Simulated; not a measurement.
# Ti3Br: one candidate structure, part 2 of 3

Aim: relax Ti3Br from this start, A15 type (Pm-3n, No. 223), and see where it ends.

DFT PBE, scalar-relativistic, plane waves, PAW. Earlier steps stand in the parts before.

**3. A loose first relaxation**

input.yaml

```yaml
crystal:
  lattice:
    - [5.3346125435, 0.0, 0.0]
    - [0.0, 5.3346125435, 0.0]
    - [0.0, 0.0, 5.3346125435]
  atoms:
    - { symbol: Ti, position: [0.0, 0.5, 0.25] }
    - { symbol: Ti, position: [0.0, 0.5, 0.75] }
    - { symbol: Ti, position: [0.25, 0.0, 0.5] }
    - { symbol: Ti, position: [0.75, 0.0, 0.5] }
    - { symbol: Ti, position: [0.5, 0.75, 0.0] }
    - { symbol: Ti, position: [0.5, 0.25, 0.0] }
    - { symbol: Br, position: [0.0, 0.0, 0.0] }
    - { symbol: Br, position: [0.5, 0.5, 0.5] }
basis:
  ecutwfc: 420
kpoints:
  mp_grid: { grid: [4, 4, 4] }
hamiltonian:
  xc: pbe
scf:
  occupations: { method: gaussian, width: 0.1 }
  lower_state_search: "off"
output:
  forces: true
  stress: true
  eigenvalues: true
relax:
  adjacent_minimum: "off"
  f_tol: 0.04
  max_steps: 70
  cell: { stress_tol: 0.4 }
```

On the command line:

```sh
> dft run input.yaml --threads 1 --pin off --max-ram 2560MiB --backend cpu --events-out ev --progress --plain --runs-dir out
```

Output:

```text
Warning: RAYON_NUM_THREADS=1 ignored (pool sized by the plan → 1); use --threads N
Engine: dft, aarch64-unknown-linux-gnu
Pseudopotentials: kind: paw
Pseudopotential: Ti, paw, valence charge 12, recommended cutoff 420 eV (normal), Ti.paw
Pseudopotential: Br, paw, valence charge 7, recommended cutoff 420 eV (normal), Br.paw
Functional definition: PBE
  parameter kappa = 0.804
  parameter beta = 0.06672455060314922
  exchange = pbe_x(kappa = kappa, mu = beta*pi^2/3)
  correlation = pbe_c(beta = beta)
Crystal: 8 atoms, lattice volume = 151.813 Å³
Basis set: ecut = 420 eV, 2945 PW (Γ), exchange–correlation on 72×72×72 points (8 copies of the dense FFT grid, shifted against one another)
Bands: 52, of which v1, the nominal top of the filled ones, is band 43 counted from 1 (42 counted from 0)
Symmetry: 48 space group operations
Space group: Pm-3n (ITA 223), of the structure as read, at distance tolerance 5.3e-5 Å
k-points: 10 of 64
Non-local potential: Ti, projectors of the file, l = 0: 3, l = 1: 2, l = 2: 3, l = 3: 1
Non-local potential: Br, projectors of the file, l = 0: 2, l = 1: 2, l = 2: 2
PAW form: soft (Blöchl's): semilocal exchange-correlation on the pseudo side does not see the compensation charge
PAW one-centre angular grid: Ti, 590 points (default); XC on 64 Gauss nodes
PAW one-centre angular grid: Br, 110 points (default); XC on 64 Gauss nodes
Initial density: superposition of atomic densities (neutral atoms: chi_scale 0, normalization atom), corrected by the library's trained network
Initial wavefunctions: pseudopotential atomic-orbital guess
Functional: x = pbe(κ = 0.804, μ = 0.2195149727645171), c = pbe(β = 0.06672455060314922)
SCF iter   1: F=—  HF=-20562.536098 eV  |F-HF|=—  |Δ(HF+E_count)|=         —  Δρ=7.00e-3  dr2=3.37e-2  ethr=1.77e-3  ⟨swp⟩=7.5  Hψ=2225  notcnv=0
preconditioner: auto → Kerker (q_TF=auto, 2.482 Å⁻¹)  [metal: Δε(μ)=0.046 eV  Ē_g=5.381 eV  σ=0.100 eV  W_gap=0.25  n_scr=32 (ndim 8)  ℏωp=18.6 eV  f_vac=0.000  D(μ)=13.45/eV (n_scr^D=170)]
SCF iter   2: F=—  HF=-20562.533272 eV  |F-HF|=—  |Δ(HF+E_count)|=   2.83e-3  Δρ=3.65e-3  dr2=8.26e-3  ethr=3.91e-5  ⟨swp⟩=2.3  Hψ=734  notcnv=0  defer=1
SCF iter   3: F=—  HF=-20562.534132 eV  |F-HF|=—  |Δ(HF+E_count)|=   8.60e-4  Δρ=8.71e-4  dr2=8.68e-4  ethr=9.60e-6  ⟨swp⟩=2.3  Hψ=621  notcnv=0  defer=1
SCF iter   4: F=—  HF=-20562.534141 eV  |F-HF|=—  |Δ(HF+E_count)|=   8.53e-6  Δρ=2.21e-4  dr2=7.74e-5  ethr=1.01e-6  ⟨swp⟩=2.3  Hψ=761  notcnv=0  defer=1
SCF iter   5: F=—  HF=-20562.534642 eV  |F-HF|=—  |Δ(HF+E_count)|=   5.01e-4  Δρ=6.56e-5  dr2=5.43e-6  ethr=9.00e-8  ⟨swp⟩=2.5  Hψ=677  notcnv=0  defer=1
SCF iter   6: F=—  HF=-20562.534642 eV  |F-HF|=—  |Δ(HF+E_count)|=   1.09e-7  Δρ=1.22e-5  dr2=1.42e-7  ethr=6.32e-9  ⟨swp⟩=2.0  Hψ=666  notcnv=0  defer=1
SCF iter   7: F=-20562.534642 eV  HF=-20562.534642 eV  |F-HF|=1.33e-9  |Δ(HF+E_count)|=   5.84e-8  Δρ=1.78e-6  dr2=3.60e-9  ethr=1.16e-10  ⟨swp⟩=19.7  Hψ=2223  notcnv=0
the search or the solves at the SCF's close seem to have found levels that the self-consistency loop had missed (the run counts 1). By its estimate they hold under 1e-12 electrons; where the run keeps them, the occupations were computed again with them
SCF 1 converged in 7 iterations: F = -20562.534642 eV  dr2 = 3.60e-9
relax step   1: F+E_penalty+E_count = -20562.53464186 eV  Δ(F+E_penalty+E_count) = +0.000e0 eV  max|allowed force component| = 3.343e-18 eV/Å  Δτ_max = 0.0000 Å  P = -8.122 GPa  Ω = 151.813 Å³  (7 SCF iters, dr2 threshold 1.00e-7 eV, accepted)
Crystal: 8 atoms, lattice volume = 130.675 Å³
Basis set: ecut = 420 eV, 2517 PW (Γ), exchange–correlation on 72×72×72 points (8 copies of the dense FFT grid, shifted against one another)
Initial density: handed on by an earlier stage of this run
Initial wavefunctions: those handed on with the density
iter 1 solved again at ethr=1.17e-3 eV; its pass at ethr=3.10e-3 eV (dr2=1.00e0 eV) is discarded
SCF iter   1: F=—  HF=-20563.253425 eV  |F-HF|=—  |Δ(HF+E_count)|=         —  Δρ=1.73e-2  dr2=9.96e-1  ethr=1.17e-3  ⟨swp⟩=1.1  Hψ=2737  notcnv=0
preconditioner: auto → Kerker (q_TF=auto, 2.545 Å⁻¹)  [metal: Δε(μ)=0.025 eV  Ē_g=5.704 eV  σ=0.100 eV  W_gap=0.14  n_scr=32 (ndim 8)  ℏωp=20.0 eV  f_vac=0.000  D(μ)=11.28/eV (n_scr^D=146)]
SCF iter   2: F=—  HF=-20563.065400 eV  |F-HF|=—  |Δ(HF+E_count)|=   1.88e-1  Δρ=9.28e-3  dr2=3.17e-1  ethr=1.16e-3  ⟨swp⟩=2.4  Hψ=779  notcnv=0
SCF iter   3: F=—  HF=-20562.967250 eV  |F-HF|=—  |Δ(HF+E_count)|=   9.81e-2  Δρ=2.16e-3  dr2=1.09e-2  ethr=3.69e-4  ⟨swp⟩=2.2  Hψ=829  notcnv=0  defer=10
SCF iter   4: F=—  HF=-20562.964269 eV  |F-HF|=—  |Δ(HF+E_count)|=   2.98e-3  Δρ=7.96e-4  dr2=6.62e-4  ethr=1.27e-5  ⟨swp⟩=2.0  Hψ=678  notcnv=0  defer=10
SCF iter   5: F=—  HF=-20562.963734 eV  |F-HF|=—  |Δ(HF+E_count)|=   5.36e-4  Δρ=1.05e-4  dr2=1.04e-5  ethr=7.70e-7  ⟨swp⟩=2.6  Hψ=850  notcnv=0  defer=10
SCF iter   6: F=-20562.963734 eV  HF=-20562.963734 eV  |F-HF|=9.89e-8  |Δ(HF+E_count)|=   4.48e-7  Δρ=1.84e-5  dr2=3.27e-7  ethr=9.30e-10  ⟨swp⟩=12.6  Hψ=2560  notcnv=0
SCF 2 converged in 6 iterations: F = -20562.963734 eV  dr2 = 3.27e-7
relax step   2: F+E_penalty+E_count = -20562.96373394 eV  Δ(F+E_penalty+E_count) = -4.291e-1 eV  max|allowed force component| = 2.811e-17 eV/Å  Δτ_max = 0.0000 Å  P = +3.198 GPa  Ω = 130.675 Å³  energy of the carried Pulay correction = +2.040e-3 eV  (6 SCF iters, dr2 threshold 8.00e-7 eV, accepted)
Crystal: 8 atoms, lattice volume = 136.023 Å³
Basis set: ecut = 420 eV, 2601 PW (Γ), exchange–correlation on 72×72×72 points (8 copies of the dense FFT grid, shifted against one another)
iter 1 solved again at ethr=9.23e-5 eV; its pass at ethr=3.10e-3 eV (dr2=7.94e-2 eV) is discarded
SCF iter   1: F=—  HF=-20563.027754 eV  |F-HF|=—  |Δ(HF+E_count)|=         —  Δρ=4.76e-3  dr2=7.93e-2  ethr=9.23e-5  ⟨swp⟩=1.1  Hψ=2467  notcnv=0
preconditioner: auto → Kerker (q_TF=auto, 2.528 Å⁻¹)  [metal: Δε(μ)=0.029 eV  Ē_g=5.853 eV  σ=0.100 eV  W_gap=0.16  n_scr=32 (ndim 8)  ℏωp=19.6 eV  f_vac=0.000  D(μ)=11.46/eV (n_scr^D=146)]
SCF iter   2: F=—  HF=-20563.012699 eV  |F-HF|=—  |Δ(HF+E_count)|=   1.51e-2  Δρ=2.56e-3  dr2=2.59e-2  ethr=9.22e-5  ⟨swp⟩=2.0  Hψ=570  notcnv=0
SCF iter   3: F=—  HF=-20563.004858 eV  |F-HF|=—  |Δ(HF+E_count)|=   7.84e-3  Δρ=5.86e-4  dr2=7.20e-4  ethr=3.01e-5  ⟨swp⟩=2.0  Hψ=684  notcnv=0
SCF iter   4: F=—  HF=-20563.004369 eV  |F-HF|=—  |Δ(HF+E_count)|=   4.88e-4  Δρ=2.13e-4  dr2=5.41e-5  ethr=8.37e-7  ⟨swp⟩=2.0  Hψ=689  notcnv=0
SCF iter   5: F=—  HF=-20563.004359 eV  |F-HF|=—  |Δ(HF+E_count)|=   1.05e-5  Δρ=4.01e-5  dr2=2.15e-6  ethr=6.30e-8  ⟨swp⟩=3.0  Hψ=1016  notcnv=0
SCF iter   6: F=-20563.004358 eV  HF=-20563.004358 eV  |F-HF|=8.70e-9  |Δ(HF+E_count)|=   3.16e-7  Δρ=5.82e-6  dr2=4.45e-8  ethr=9.30e-10  ⟨swp⟩=10.4  Hψ=2261  notcnv=0
SCF 3 converged in 6 iterations: F = -20563.004358 eV  dr2 = 4.45e-8
relax step   3: F+E_penalty+E_count = -20563.00435829 eV  Δ(F+E_penalty+E_count) = -4.062e-2 eV  max|allowed force component| = 1.809e-17 eV/Å  Δτ_max = 0.0000 Å  P = -0.602 GPa  Ω = 136.023 Å³  energy of the carried Pulay correction = +1.495e-3 eV  (6 SCF iters, dr2 threshold 8.00e-7 eV, accepted)
Crystal: 8 atoms, lattice volume = 135.122 Å³
iter 1 solved again at ethr=2.63e-6 eV; its pass at ethr=3.10e-3 eV (dr2=2.26e-3 eV) is discarded
SCF iter   1: F=—  HF=-20563.007140 eV  |F-HF|=—  |Δ(HF+E_count)|=         —  Δρ=7.84e-4  dr2=2.14e-3  ethr=2.63e-6  ⟨swp⟩=2.9  Hψ=2511  notcnv=0
preconditioner: auto → Kerker (q_TF=auto, 2.530 Å⁻¹)  [metal: Δε(μ)=0.025 eV  Ē_g=5.799 eV  σ=0.100 eV  W_gap=0.14  n_scr=32 (ndim 8)  ℏωp=19.7 eV  f_vac=0.000  D(μ)=11.23/eV (n_scr^D=146)]
SCF iter   2: F=—  HF=-20563.006736 eV  |F-HF|=—  |Δ(HF+E_count)|=   4.04e-4  Δρ=4.20e-4  dr2=6.88e-4  ethr=2.49e-6  ⟨swp⟩=2.0  Hψ=567  notcnv=0
SCF iter   3: F=—  HF=-20563.006202 eV  |F-HF|=—  |Δ(HF+E_count)|=   5.34e-4  Δρ=1.01e-4  dr2=2.26e-5  ethr=8.00e-7  ⟨swp⟩=2.0  Hψ=684  notcnv=0
SCF iter   4: F=—  HF=-20563.006197 eV  |F-HF|=—  |Δ(HF+E_count)|=   5.73e-6  Δρ=4.04e-5  dr2=1.84e-6  ethr=2.62e-8  ⟨swp⟩=2.0  Hψ=689  notcnv=0
iter 5 did not close the SCF: its close was put off for the readings that it lacked (scf_convergence_deferred on its scf_iter line)
SCF iter   5: F=-20563.006196 eV  HF=-20563.006196 eV  |F-HF|=1.60e-8  |Δ(HF+E_count)|=   3.49e-7  Δρ=6.25e-6  dr2=4.39e-8  ethr=2.13e-9  ⟨swp⟩=3.0  Hψ=1016  notcnv=0
SCF iter   6: F=-20563.006196 eV  HF=-20563.006196 eV  |F-HF|=1.49e-10  |Δ(HF+E_count)|=   3.55e-9  Δρ=8.92e-7  dr2=7.20e-10  ethr=5.10e-11  ⟨swp⟩=3.4  Hψ=1667  notcnv=0
SCF 4 converged in 6 iterations: F = -20563.006196 eV  dr2 = 7.20e-10
relax step   4: F+E_penalty+E_count = -20563.00619632 eV  Δ(F+E_penalty+E_count) = -1.838e-3 eV  max|allowed force component| = 1.430e-17 eV/Å  Δτ_max = 0.0000 Å  P = -0.015 GPa  Ω = 135.122 Å³  energy of the carried Pulay correction = +1.586e-3 eV  (6 SCF iters, dr2 threshold 8.00e-7 eV, accepted)
Initial wavefunctions: pseudopotential atomic-orbital guess (no wavefunctions were taken with the density)
iter 1 solved again at ethr=9.64e-7 eV; its pass at ethr=3.10e-3 eV (dr2=8.29e-4 eV) is discarded
SCF iter   1: F=—  HF=-20563.003689 eV  |F-HF|=—  |Δ(HF+E_count)|=         —  Δρ=1.36e-4  dr2=3.03e-6  ethr=9.64e-7  ⟨swp⟩=3.5  Hψ=3442  notcnv=0
preconditioner: auto → Kerker (q_TF=auto, 2.530 Å⁻¹)  [metal: Δε(μ)=0.027 eV  Ē_g=5.810 eV  σ=0.100 eV  W_gap=0.15  n_scr=32 (ndim 8)  ℏωp=19.7 eV  f_vac=0.000  D(μ)=11.25/eV (n_scr^D=146)]
SCF iter   2: F=—  HF=-20563.003369 eV  |F-HF|=—  |Δ(HF+E_count)|=   3.20e-4  Δρ=7.30e-5  dr2=1.18e-6  ethr=3.52e-9  ⟨swp⟩=2.8  Hψ=994  notcnv=0
SCF iter   3: F=—  HF=-20563.003371 eV  |F-HF|=—  |Δ(HF+E_count)|=   1.57e-6  Δρ=1.28e-5  dr2=2.90e-8  ethr=1.37e-9  ⟨swp⟩=2.8  Hψ=892  notcnv=0
iter 4 did not close the SCF: its close was put off for the readings that it lacked (scf_convergence_deferred on its scf_iter line)
SCF iter   4: F=-20563.003371 eV  HF=-20563.003371 eV  |F-HF|=1.79e-9  |Δ(HF+E_count)|=   4.95e-8  Δρ=1.89e-6  dr2=2.48e-9  ethr=3.37e-11  ⟨swp⟩=2.2  Hψ=921  notcnv=0
iter 5 did not close the SCF: its close was put off for the readings that it lacked (scf_convergence_deferred on its scf_iter line)
SCF iter   5: F=-20563.003371 eV  HF=-20563.003371 eV  |F-HF|=7.28e-12  |Δ(HF+E_count)|=   2.49e-9  Δρ=3.50e-7  dr2=1.11e-10  ethr=2.88e-12  ⟨swp⟩=3.0  Hψ=1041  notcnv=0
SCF iter   6: F=-20563.003371 eV  HF=-20563.003371 eV  |F-HF|=7.28e-12  |Δ(HF+E_count)|=  2.18e-11  Δρ=4.17e-8  dr2=1.20e-12  ethr=1.00e-12  ⟨swp⟩=8.6  Hψ=1479  notcnv=0
SCF 5 converged in 6 iterations: F = -20563.003371 eV  dr2 = 1.20e-12
relax step   5: F+E_penalty+E_count = -20563.00337073 eV  Δ(F+E_penalty+E_count) = +2.826e-3 eV  max|allowed force component| = 1.239e-17 eV/Å  Δτ_max = 0.0000 Å  P = +0.010 GPa  Ω = 135.122 Å³  stress off target by 9.53e-3 GPa  SCF on the basis re-selected at this cell (its energy is not comparable with the rows above)  (6 SCF iters)
basis re-selected at this cell: Δ(F+E_penalty+E_count) = +2.826e-3 eV, ΔP = +0.025 GPa vs the last step (what re-selecting the basis moved, of the pressure what is left beyond the Pulay correction that the steps carried, after the strain that the cell walked since its last selection, with what the two solves' SCF thresholds leave and, on support functions, any second-order correction that the steps lacked; it is no measure of the basis error at this ecutwfc). This SCF's stress stands 9.53e-3 GPa from its target on what of the cell is left free (relax.cell.stress_tol is 4.00e-1 GPa) and its largest allowed force component is 1.24e-17 eV/Å (relax.f_tol is 4.00e-2 eV/Å): within both
SCF converged after 6 iterations
Free energy (F): -20563.003371 eV
Harris-Foulkes:  -20563.003371 eV  (|F-HF|=7.28e-12)
Internal energy: -20562.947138 eV  (E = F + TS)
E sigma→0 (E₀):  -20562.975254 eV
Entropy (-TS):   -0.056233 eV (-7.029 meV/atom)
Fermi energy:    13.927585 eV
--- Per-component energies (eV) ---
  E_band       = -843.162901
  E_kinetic    = 1914.289368
  E_local      = -5333.190079  (includes V_loc(G=0)·N_el)
  E_nonlocal   = 198.868522
  E_hartree    = 2188.982163
  E_xc         = -1115.438041
  E_vxc        = -942.119779  (∫ρ·V_xc dr)
  E_paw        = -10785.961874  (= ΣΔE_a)
  E_vpaw       = -1058.975867  (= ΣTr[D̂ρ^β])
  E_aug_tail   = 0.000617  (compensation charges beyond the density's cutoff)
  E_ewald      = -7630.497814
  E_smearing   = -0.056233  (= −TS)
  E_closure    = -0.000000  (closes the sum)
  Σ components = -20563.003371   (vs F -20563.003371, Δ=0.00e0)
--- Forces (eV/Å), atoms counted from 1 ---
  atom   1  Ti    -0.00000000    -0.00000000    -0.00000000
  atom   2  Ti     0.00000000     0.00000000     0.00000000
  atom   3  Ti    -0.00000000    -0.00000000     0.00000000
  atom   4  Ti     0.00000000     0.00000000    -0.00000000
  atom   5  Ti    -0.00000000     0.00000000    -0.00000000
  atom   6  Ti     0.00000000     0.00000000     0.00000000
  atom   7  Br     0.00000000     0.00000000     0.00000000
  atom   8  Br     0.00000000    -0.00000000     0.00000000
  max |Σ_I F_I| component: 9.25e-18 eV/Å
--- Stress (GPa, compression-positive) ---
        0.009527       0.000000      -0.000000
        0.000000       0.009527      -0.000000
       -0.000000      -0.000000       0.009527
  P = ⅓ Tr σ = 0.0095 GPa (0.095 kbar)
--- Band table (eV; the first three rows and the last of 10) ---
  k-point 0: bands = ["-42.7177", "-42.6679", "-42.6679", "-42.5222", "-42.5222", "-42.5222", "-19.4226", "-19.4226", "-19.3360", "-19.1233", "-19.1233", "-19.1233", "-18.9083", "-18.9083", "-18.9083", "-18.8990", "-18.8990", "-18.8990", "-18.8428", "-18.8428", "-18.8428", "-18.3504", "-18.3504", "-18.3504", "-4.4055", "-4.1705", "6.7735", "6.7735", "6.7735", "7.2255", "7.2255", "7.2255", "10.5612", "11.6647", "11.6647", "12.3474", "12.3474", "12.3474", "13.2584", "13.3016", "13.3958", "13.3958", "13.3958", "14.1371", "14.1371", "15.2655", "15.8742", "15.8742", "15.8742", "16.0987", "16.0987", "16.1664"]
  k-point 1: bands = ["-42.7066", "-42.6734", "-42.6507", "-42.5457", "-42.5222", "-42.5222", "-19.4187", "-19.3911", "-19.2371", "-19.1192", "-19.1192", "-19.0841", "-18.9380", "-18.9380", "-18.9289", "-18.8988", "-18.8645", "-18.8645", "-18.8525", "-18.8521", "-18.8521", "-18.5099", "-18.3506", "-18.3506", "-4.3492", "-4.1840", "6.6368", "6.8261", "6.8576", "6.8576", "7.2144", "7.2144", "11.4192", "11.6169", "12.1451", "12.4179", "12.4179", "12.6583", "13.2834", "13.2834", "13.3393", "13.4115", "13.4541", "13.8554", "13.9497", "14.9372", "15.1696", "15.8077", "15.8077", "16.0777", "16.0868", "16.0868"]
  k-point 2: bands = ["-42.6878", "-42.6878", "-42.6007", "-42.6007", "-42.5222", "-42.5222", "-19.4063", "-19.4063", "-19.1156", "-19.1156", "-19.0028", "-19.0028", "-18.9467", "-18.9467", "-18.8836", "-18.8836", "-18.8757", "-18.8757", "-18.8690", "-18.8690", "-18.8428", "-18.8428", "-18.3508", "-18.3508", "-4.2450", "-4.2450", "6.5091", "6.5091", "6.9471", "6.9471", "7.2024", "7.2024", "12.0784", "12.0784", "12.4945", "12.4945", "12.8041", "12.8041", "13.1274", "13.1274", "13.2794", "13.2794", "13.4031", "13.4031", "14.5304", "14.5304", "15.2357", "15.2357", "15.8775", "15.8775", "15.8860", "15.8860"]
  k-point 9: bands = ["-42.6041", "-42.6041", "-42.6041", "-42.6041", "-42.6041", "-42.6041", "-19.0894", "-19.0894", "-18.9864", "-18.9864", "-18.9864", "-18.9864", "-18.9864", "-18.9864", "-18.8774", "-18.8774", "-18.8774", "-18.8774", "-18.8410", "-18.8410", "-18.8410", "-18.8410", "-18.8410", "-18.8410", "-4.1667", "-4.1667", "6.8204", "6.8204", "6.8204", "6.8204", "6.8204", "6.8204", "12.5236", "12.5236", "12.5236", "12.5236", "12.5236", "12.5236", "14.0406", "14.0406", "14.0406", "14.0406", "14.0406", "14.0406", "14.1220", "14.1220", "14.1220", "14.1220", "15.3896", "15.3896", "15.7222", "15.7222"]
--- Relaxed structure (4 steps of the walk, 4 accepted, 1 SCFs on fresh bases) ---
  F+E_penalty+E_count = -20563.00337073 eV   max|allowed force component| = 1.239e-17 eV/Å   (the final SCF, on the basis selected at the relaxed cell)
  cell:  # Å, volume = 135.1221 Å³
    - [5.131473825827912, -1.5327192474081751e-33, -3.6913657267422016e-33]
    - [-1.5327192474081751e-33, 5.131473825827912, -2.5679065925163143e-34]
    - [-3.177784408238939e-33, -2.5679065925163143e-34, 5.131473825827912]
  atoms:
    - { symbol: Ti, position: [-9.058243945472883e-35, 0.5, 0.25] }
    - { symbol: Ti, position: [-9.65995273209443e-35, 0.5, 0.75] }
    - { symbol: Ti, position: [0.25, 1.1814117196698463e-34, 0.5] }
    - { symbol: Ti, position: [0.75, 9.482495648540028e-35, 0.5] }
    - { symbol: Ti, position: [0.5, 0.75, -1.1470073744973006e-35] }
    - { symbol: Ti, position: [0.5, 0.25, -1.4478617678080675e-35] }
    - { symbol: Br, position: [1.3543442351998434e-34, 4.5936117572400705e-35, 8.83759780350376e-36] }
    - { symbol: Br, position: [0.5, 0.5, 0.5] }
```

It took 34 s on 1 thread of Arm Neoverse V1, shared host; peak memory 0.4 GiB.

Step by step:

```
step  energy from step 1 (eV/cell)  largest force component (eV/Å)  pressure (GPa)  volume (Å³)
   1                        0.0000                          0.0000           -8.12       151.81
   2                       -0.4291                          0.0000            3.20       130.68
   3                       -0.4697                          0.0000           -0.60       136.02
   4                       -0.4716                          0.0000           -0.02       135.12
   5                       -0.4687                          0.0000            0.01       135.12
```

Step 1 is the start. Step 5 repeats the geometry before it on a plane-wave basis chosen anew for that cell, so its energy need not be comparable with the rows above.

|  | before | after | change |
| --- | --- | --- | --- |
| a (Å) | 5.335 | 5.131 | -3.8 % |
| b (Å) | 5.335 | 5.131 | -3.8 % |
| c (Å) | 5.335 | 5.131 | -3.8 % |
| volume (Å³/atom) | 18.98 | 16.89 | -11.0 % |
| shortest distance (Å) | 2.667 | 2.566 | -3.8 % |
| space group (0.01 Å) | Pm-3n | Pm-3n | same |

Forces and stress were held to the start's 48 operations: a distortion of lower symmetry was not tested.

(Continued in part 3 of 3.)
